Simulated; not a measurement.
# Sc3InB: the cost of one run

Program: an electronic-structure code. Level of theory: DFT PBE, scalar-relativistic, plane waves, PAW. These are calculated values, not measurements.

### Step 1. The system as given

It takes space group Pm-3m (No. 221, cubic). The conventional cell has a = 4.560 Å, b = 4.560 Å, c = 4.560 Å, α = 90.00°, β = 90.00°, γ = 90.00°. Around Sc (site symmetry 4/mmm) lie 2 B at 2.28 Å. In (site symmetry m-3m) has 12 Sc at 3.22 Å as nearest neighbours. Around B (site symmetry m-3m) lie 6 Sc at 2.28 Å.

Coordinates:

```xyz
5
Lattice="4.5600 0.0000 0.0000 0.0000 4.5600 0.0000 0.0000 0.0000 4.5600" Properties=species:S:1:pos:R:3 pbc="T T T"
Sc    0.0000    2.2800    2.2800
Sc    2.2800    0.0000    2.2800
Sc    2.2800    2.2800    0.0000
In    0.0000    0.0000    0.0000
B     2.2800    2.2800    2.2800
```

The structure comes from the Crystallography Open Database.

(A quick probe on a coarse mesh, which set the mesh and smearing, is not shown.)

### Step 3. Full relaxation

File input.yaml:

```yaml
crystal:
  lattice:
    - [4.56, 0.0, 0.0]
    - [0.0, 4.56, 0.0]
    - [0.0, 0.0, 4.56]
  atoms:
    - { symbol: Sc, position: [0.0, 0.5, 0.5] }
    - { symbol: Sc, position: [0.5, 0.0, 0.5] }
    - { symbol: Sc, position: [0.5, 0.5, 0.0] }
    - { symbol: In, position: [0.0, 0.0, 0.0] }
    - { symbol: B, position: [0.5, 0.5, 0.5] }
basis:
  ecutwfc: 420
kpoints:
  mp_grid: { grid: [8, 8, 8] }
hamiltonian:
  xc: pbe
scf:
  occupations: { method: gaussian, width: 0.1 }
output:
  forces: true
  stress: true
  eigenvalues: true
relax:
  adjacent_minimum: "off"
  f_tol: 0.005
  max_steps: 80
  cell: { stress_tol: 0.05 }
```

**Question.** How long does this run take on 1 thread of an Arm CPU, shared host, and how much memory does it need?

About 30 s, with a peak of 0.41 GiB.
